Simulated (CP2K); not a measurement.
# GFN1-xTB run of C2H4BP (SMILES C#CBP)

What is the energy difference between two shapes of C2H4BP at GFN1-xTB? 

The calculation is run with CP2K 2026.2.

1 further run of the same task is left out (set aside as unsound or not needed).

### Step 1. The system as given

C2H4BP has 8 atoms, charge 0, and is taken as a singlet. SMILES: `C#CBP`. The coordinates come from a GFN2-xTB relaxation. This is one conformer, not always the lowest.

Bond lengths: C1–C2 1.207 Å, C2–B3 1.498 Å, B3–P4 1.873 Å, C1–H5 1.052 Å, B3–H6 1.173 Å, P4–H7 1.382 Å, P4–H8 1.382 Å. Angles: C1–C2–B3 178.5°, C2–B3–P4 119.8°, C2–C1–H5 179.4°, C2–B3–H6 120.5°, P4–B3–H6 119.4°, B3–P4–H7 101.1°, B3–P4–H8 99.9°, H7–P4–H8 95.9°.

### Step 2. A single-point energy at GFN1-xTB

gas.inp reads:

```
&GLOBAL
 PROJECT_NAME gas
 RUN_TYPE ENERGY
 PRINT_LEVEL MEDIUM
&END GLOBAL

&FORCE_EVAL
 METHOD QS
 &DFT
  &QS
   METHOD XTB
   EPS_DEFAULT 1.0E-10
   &XTB
    GFN_TYPE 1
    CHECK_ATOMIC_CHARGES F
   &END XTB
  &END QS
  &POISSON
   PERIODIC NONE
   POISSON_SOLVER ANALYTIC
  &END POISSON
  &SCF
   SCF_GUESS ATOMIC
   EPS_SCF 1.0E-07
   MAX_SCF 100
   &DIAGONALIZATION
    ALGORITHM STANDARD
   &END DIAGONALIZATION
   &MIXING
    METHOD BROYDEN_MIXING
    ALPHA 0.2
    NBUFFER 8
   &END MIXING
  &END SCF
  &PRINT
   &MOMENTS
    PERIODIC F
    REFERENCE COM
    MAX_MOMENT 1
   &END MOMENTS
   &MO ON
    ENERGIES T
    OCCUPATION_NUMBERS T
    NDIGITS 6
    &EACH
     QS_SCF 0
    &END EACH
    ADD_LAST NUMERIC
   &END MO
   &HIRSHFELD OFF
   &END HIRSHFELD
  &END PRINT
 &END DFT
 &SUBSYS
  &CELL
   ABC 13.1 15.8 16.6
   PERIODIC NONE
  &END CELL
  &COORD
   SCALED T
   C    0.53391183   0.59545633   0.42088614
   C    0.52349885   0.56705759   0.48788614
   B    0.50945153   0.52977532   0.57008614
   P    0.53757595   0.41500063   0.58746627
   H    0.54314847   0.62078165   0.36274458
   H    0.48946832   0.57323797   0.62514458
   H    0.49697290   0.37921835   0.51857470
   H    0.45685153   0.39413608   0.63725542
  &END COORD
 &END SUBSYS
&END FORCE_EVAL
```

On the command line:

```console
OMP_NUM_THREADS=1 cp2k.psmp -i gas.inp > gas.out 2>&1
```

Standard output:

```text
CP2K| version string:                                       CP2K version 2026.2
[...]
 GLOBAL| Method name                                                        CP2K
[...]
 GLOBAL| Run type                                                         ENERGY
[...]
                             - Atoms:                                          8
[...]
                             - Spherical basis functions:                     29
[...]
 Number of electrons:                                                         20
[...]
     1 NoMix/Diag. 0.20E+00    0.0     0.07804497       -10.3187516690 -1.03E+01
[...]
    54 Broy./Diag. 0.20E+00    0.0     0.00000004       -10.3211924175 -1.04E-09
  *** SCF run converged in    54 steps ***
[...]
 TB_DIPOLE| Moment [Debye]         -0.23461412      -0.49887873      -0.01319081
 TB_DIPOLE| Derivative [a.u.]       0.00000000       0.00000000       0.00000000
[...]
 ENERGY| Total FORCE_EVAL ( QS ) energy [hartree]            -10.321192417542438
[...]
```

Wall time 0.56 s (1 thread of Arm Neoverse N1, shared host); peak memory 0.15 GiB.

### Step 3. The distorted shape, same level

mol.inp reads:

```
&GLOBAL
 PROJECT mol
 RUN_TYPE ENERGY
 PRINT_LEVEL MEDIUM
&END GLOBAL

&FORCE_EVAL
 METHOD QS
 &DFT
  CHARGE 0
  MULTIPLICITY 1
  ! Quickstep
  &QS
   METHOD XTB
   EPS_DEFAULT 1.0E-10
   &XTB
    GFN_TYPE 1
    CHECK_ATOMIC_CHARGES F
   &END XTB
  &END QS
  ! no periodic images
  &POISSON
   PERIODIC NONE
   POISSON_SOLVER ANALYTIC
  &END POISSON
  ! self-consistent field
  &SCF
   SCF_GUESS ATOMIC
   EPS_SCF 1.0E-07
   MAX_SCF 100
   &DIAGONALIZATION
    ALGORITHM STANDARD
   &END DIAGONALIZATION
   &MIXING
    METHOD BROYDEN_MIXING
    ALPHA 0.2
    NBUFFER 8
   &END MIXING
  &END SCF
  &PRINT
   &MOMENTS
    PERIODIC F
    REFERENCE COM
    MAX_MOMENT 1
   &END MOMENTS
   &MO ON
    ENERGIES T
    OCCUPATION_NUMBERS T
    NDIGITS 6
    &EACH
     QS_SCF 0
    &END EACH
    ADD_LAST NUMERIC
   &END MO
   &HIRSHFELD OFF
   &END HIRSHFELD
  &END PRINT
 &END DFT
 ! atoms, cell and kinds
 &SUBSYS
  ! vacuum box
  &CELL
   ABC [angstrom] 13.2 15.8 16.6
   PERIODIC NONE
  &END CELL
  &COORD
   SCALED T
   C    0.53628576   0.59216737   0.41880274
   C    0.52543689   0.56972902   0.49354340
   B    0.51784727   0.52685535   0.56540455
   P    0.53533735   0.41405522   0.58587364
   H    0.54503167   0.62001839   0.36067937
   H    0.49451114   0.57478339   0.62024003
   H    0.50668447   0.37998161   0.51908491
   H    0.45496833   0.39464421   0.63932063
  &END COORD
 &END SUBSYS
&END FORCE_EVAL
```

On the command line:

```console
OMP_NUM_THREADS=1 cp2k.psmp -i mol.inp > mol.out 2>&1
```

Standard output:

```text
CP2K| version string:                                       CP2K version 2026.2
[...]
 GLOBAL| Method name                                                        CP2K
[...]
 GLOBAL| Run type                                                         ENERGY
[...]
                             - Atoms:                                          8
[...]
                             - Spherical basis functions:                     29
[...]
 Number of electrons:                                                         20
[...]
     1 NoMix/Diag. 0.20E+00    0.0     0.09521632       -10.2857269855 -1.03E+01
[...]
    34 Broy./Diag. 0.20E+00    0.0     0.00000004       -10.2882640457 -7.19E-09
  *** SCF run converged in    34 steps ***
[...]
 TB_DIPOLE| Moment [Debye]         -0.18117706      -0.80300777      -0.27376963
 TB_DIPOLE| Derivative [a.u.]       0.00000000       0.00000000       0.00000000
[...]
 ENERGY| Total FORCE_EVAL ( QS ) energy [hartree]            -10.288264045658178
[...]
```

It took 0.52 s on 1 thread of Arm Neoverse N1, shared host; peak memory 0.15 GiB.

### Step 4. Summary of results

At GFN1-xTB:

| quantity | value |
| --- | --- |
| first shape: total energy | -10.32119 Eh |
| first shape: dipole moment (from atomic charges alone) | 0.55 D |
| first shape: HOMO energy | -10.92 eV |
| first shape: dispersion energy | -6.48 kJ/mol |
| distorted shape: total energy | -10.28826 Eh |
| distorted shape: dipole moment (from atomic charges alone) | 0.87 D |
| distorted shape: HOMO energy | -10.78 eV |
| distorted shape: dispersion energy | -6.50 kJ/mol |
| energy change with the atoms displaced | 0.896 eV |

In words: With the atoms displaced the energy rises by 0.90 eV (20.7 kcal/mol). The first shape isn't relaxed at this level, so the change isn't measured from a minimum. The dipole (first shape) comes from point charges on the atoms alone, without atomic dipoles, so it is partial. The dipole (distorted shape) comes from point charges on the atoms alone, without atomic dipoles, so it is partial.
